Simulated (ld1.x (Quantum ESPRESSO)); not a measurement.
# A PAW potential for Fe, from input to tests, part 2 of 2

Aim: build the potential from the settings below, then test how well it stands in for the atom: other configurations, scattering, ghost states and the plane-wave cutoff that it needs.

ld1.x (Quantum ESPRESSO) 7.5; PBE, scalar-relativistic. Step numbers count through all parts.

## 3. Transferability test

Fe.test.in

```
 &input
   title='Fe', zed=26., rel=1, dft='PBE', iswitch=2,
   config='[Ar] 3d6 4s2 4p0 4f-2'
 /
 &test
   file_pseudo='Fe.UPF', nconf=8,
   configts(1)='3s2 3p6 3d6 4s2 4p0',
   configts(2)='3s2 3p6 3d6 4s1 4p0',
   configts(3)='3s2 3p6 3d6 4s0 4p0',
   configts(4)='3s2 3p6 3d5 4s0 4p0',
   configts(5)='3s2 3p6 3d5 4s2 4p0',
   configts(6)='3s2 3p5 3d6 4s2 4p0',
   configts(7)='3s2 3p6 3d6 4s0 4p2',
   configts(8)='3s2 3p6 3d5 4s2 4p1'
 /
```

Launch:

```console
$ ld1.x < Fe.test.in > Fe.test.out
```

Fe.test.out, the pseudopotential blocks, each with the warnings that came before it:

```text
     ---------------------- Testing the pseudopotential ----------------------

     Fe
     scalar relativistic calculation

     atomic number is 26.00   valence charge is 16.00
     dft =SLA  PW   PBX  PBC   lsd =0 sic =0 latt =0  beta=0.20 tr2=1.0E-14
     mesh =1191 r(mesh) = 101.18024 xmin = -7.00 dx = 0.01250

     n l     nl             e AE (Ry)        e PS (Ry)    De AE-PS (Ry)
     1 0     3S   1( 2.00)       -6.91016       -6.91029        0.00012
     2 1     3P   1( 6.00)       -4.41305       -4.41270       -0.00036
     3 2     3D   1( 6.00)       -0.55159       -0.55131       -0.00028
     2 0     4S   1( 2.00)       -0.38894       -0.38898        0.00004
     3 1     4P   1( 0.00)       -0.09741       -0.09738       -0.00003

     eps = 8.8E-15  iter = 17

     Etot =   -2544.902313 Ry,   -1272.451157 Ha,  -34625.159902 eV
     Etotps =  -328.605779 Ry,    -164.302890 Ha,   -4470.909390 eV

     Ekin =     280.083087 Ry,     140.041544 Ha,    3810.724537 eV
     Encl =    -708.433600 Ry,    -354.216800 Ha,   -9638.730159 eV
     Ehrt =     210.834159 Ry,     105.417080 Ha,    2868.544873 eV
     Ecxc =    -111.089426 Ry,     -55.544713 Ha,   -1511.448641 eV
     (Ecc =      -0.008786 Ry,      -0.004393 Ha,      -0.119544 eV)

     ---------------------- End of pseudopotential test ----------------------

     ---------------------- Testing the pseudopotential ----------------------

     Fe
     [...]
     n l     nl             e AE (Ry)        e PS (Ry)    De AE-PS (Ry)
     1 0     3S   1( 2.00)       -7.53679       -7.55091        0.01412  !
     2 1     3P   1( 6.00)       -5.04068       -5.02579       -0.01489  !
     3 2     3D   1( 6.00)       -1.17273       -1.16080       -0.01193  !
     2 0     4S   1( 1.00)       -0.90612       -0.90892        0.00280
     3 1     4P   1( 0.00)       -0.53939       -0.53918       -0.00021

     eps = 2.9E-15  iter = 33

     Etot =   -2544.260749 Ry,   -1272.130374 Ha,  -34616.430970 eV
     Etotps =  -327.961918 Ry,    -163.980959 Ha,   -4462.149218 eV
     dEtot_ae =       0.641565 Ry
     dEtot_ps =       0.643861 Ry,   Delta E=      -0.002296 Ry

     [...]
     ---------------------- End of pseudopotential test ----------------------

     ---------------------- Testing the pseudopotential ----------------------

     Fe
     [...]
     n l     nl             e AE (Ry)        e PS (Ry)    De AE-PS (Ry)
     1 0     3S   1( 2.00)       -8.26651       -8.27432        0.00781  !
     2 1     3P   1( 6.00)       -5.77068       -5.76882       -0.00186
     3 2     3D   1( 6.00)       -1.89018       -1.88810       -0.00208
     2 0     4S   1( 0.00)       -1.48462       -1.47888       -0.00575  !
     3 1     4P   1( 0.00)       -1.05088       -1.05127        0.00039

     eps = 5.0E-16  iter = 19

     Etot =   -2543.069838 Ry,   -1271.534919 Ha,  -34600.227810 eV
     Etotps =  -326.771389 Ry,    -163.385695 Ha,   -4445.951244 eV
     dEtot_ae =       1.832475 Ry
     dEtot_ps =       1.834390 Ry,   Delta E=      -0.001915 Ry

     [...]
     ---------------------- End of pseudopotential test ----------------------

     Warning: n=1, l=0 expected 0 nodes, found 1
     ---------------------- Testing the pseudopotential ----------------------

     Fe
     [...]
     n l     nl             e AE (Ry)        e PS (Ry)    De AE-PS (Ry)
     1 0     3S   1( 2.00)       -9.64074       -9.64913        0.00839  !
     2 1     3P   1( 6.00)       -7.12652       -7.12940        0.00288
     3 2     3D   1( 5.00)       -3.17627       -3.17864        0.00237
     2 0     4S   1( 0.00)       -2.30054       -2.28299       -0.01755  !
     3 1     4P   1( 0.00)       -1.77381       -1.77563        0.00182

     eps = 5.1E-15  iter = 14

     Etot =   -2540.554477 Ry,   -1270.277238 Ha,  -34566.004573 eV
     Etotps =  -324.256450 Ry,    -162.128225 Ha,   -4411.733751 eV
     dEtot_ae =       4.347837 Ry
     dEtot_ps =       4.349329 Ry,   Delta E=      -0.001493 Ry

     [...]
     ---------------------- End of pseudopotential test ----------------------
```

4 tests gave no usable energy difference (3s2 3p6 3d5 4s2 4p0; 3s2 3p5 3d6 4s2 4p0; 3s2 3p6 3d6 4s0 4p2; 3s2 3p6 3d5 4s2 4p1); the test run stopped with "negative rho".

Energies count from the reference configuration 3s2 3p6 3d6 4s2 4p0; the error is all-electron less pseudo. A star marks tests that logged a warning.

| valence configuration | charge | ΔE all-electron (eV) | error AE − PS (meV) |
| --- | --- | --- | --- |
| 3s2 3p6 3d6 4s1 4p0 | +1 | 8.729 | -31 |
| 3s2 3p6 3d6 4s0 4p0 | +2 | 24.932 | -26 |
| 3s2 3p6 3d5 4s0 4p0 * | +3 | 59.155 | -20 |

## 4. Scattering by logarithmic derivatives

Taken from the files of the generation run. The phase is arctan(r·u′/u) with u = r·R, unwrapped, with energies in Ry. A pole is an energy at which the radial function vanishes at the test radius. The pseudo phase is shifted by a multiple of π to meet the all-electron one at the reference energy. Levels narrower than the energy grid can be missing from the poles. Left out: s, where the overlap operator is not positive , so their phases aren't trusted. The last column is the largest difference on the grid between −1 and +1 Ry.

| channel | radius (bohr) | reference (Ry) | poles AE | poles PS | window around the reference with phases within 0.05 rad (Ry) | largest difference near zero (rad) |
| --- | --- | --- | --- | --- | --- | --- |
| p | 2.01 | -0.10 | -4.29 | -4.29 | the whole range | 0.004 |
| d | 2.01 | -0.55 | -0.15 | -0.14 | below 3.0 | 0.001 |
| f | 2.01 | 0.50 | none | none | the whole range | 0.000 |

Phases (rad) along the scan:

```csv
E (Ry),p AE,p PS,d AE,d PS
-9.00,1.393,1.393,1.407,1.407
-8.52,1.387,1.387,1.402,1.403
-8.04,1.380,1.380,1.397,1.398
-7.56,1.373,1.372,1.392,1.392
-7.08,1.363,1.362,1.386,1.386
-6.60,1.351,1.351,1.380,1.380
-6.12,1.336,1.335,1.372,1.373
-5.64,1.313,1.312,1.364,1.364
-5.16,1.268,1.267,1.355,1.355
-4.68,1.021,1.020,1.344,1.344
-4.20,-1.641,-1.641,1.331,1.331
-3.72,-1.758,-1.759,1.315,1.315
-3.24,-1.802,-1.802,1.295,1.295
-2.76,-1.834,-1.835,1.269,1.269
-2.28,-1.867,-1.868,1.231,1.231
-1.80,-1.904,-1.905,1.169,1.169
-1.32,-1.951,-1.952,1.030,1.031
-0.84,-2.014,-2.014,0.356,0.357
-0.36,-2.105,-2.105,-1.393,-1.392
0.12,-2.248,-2.248,-1.683,-1.683
0.60,-2.497,-2.499,-1.799,-1.799
1.08,-2.942,-2.951,-1.889,-1.889
1.56,-3.545,-3.565,-1.990,-1.988
2.04,-4.002,-4.024,-2.130,-2.126
2.52,-4.258,-4.279,-2.366,-2.352
3.00,-4.406,-4.425,-2.812,-2.768
3.48,-4.499,-4.518,-3.479,-3.403
3.96,-4.564,-4.583,-3.992,-3.926
4.44,-4.611,-4.632,-4.263,-4.214
4.92,-4.649,-4.671,-4.412,-4.372
```

## 5. Cutoff and ghost test in a Bessel basis

This step uses the generator's waves and projectors in a separate script. Basis: spherical Bessel functions vanishing at 20 bohr, q² up to the cutoff; potential fixed at the reference.

No cutoffs are read. The overlap operator is not positive in s (lowest eigenvalue -143.732), so the test is not defined there. The ghost test is not conclusive.

## 6. Outcome

What follows sums up all 2 parts.

| quantity | value |
| --- | --- |
| cutoffs | not determined |
| bound ghosts | not determined |
| largest test error (AE − PS) | -31 meV, for 3s2 3p6 3d6 4s1 4p0 (4 tests unsolved) |
| largest phase difference near zero energy, channels read | 0.004 rad |
| lowest eigenvalue of the overlap (Bessel basis) | -143.732 (s) |

In words: The overlap operator is not positive definite in s, so a plane-wave run would break down once the basis is large enough. By total energies transferability is fair where solved: the largest error is 31 meV on 8.7 eV, for 3s2 3p6 3d6 4s1 4p0. The test run broke off, so later configurations gave nothing; the verdict rests on few tests. No cutoffs are read. Ghosts could not be judged. Near zero energy the phases of the channels with partial waves that could be evaluated agree within 0.004 rad. All of this concerns the isolated atom, not yet a solid.

Cost: the run behind this took 1.9 s of wall time on one thread of Arm Neoverse V1. The machine was shared with other jobs.
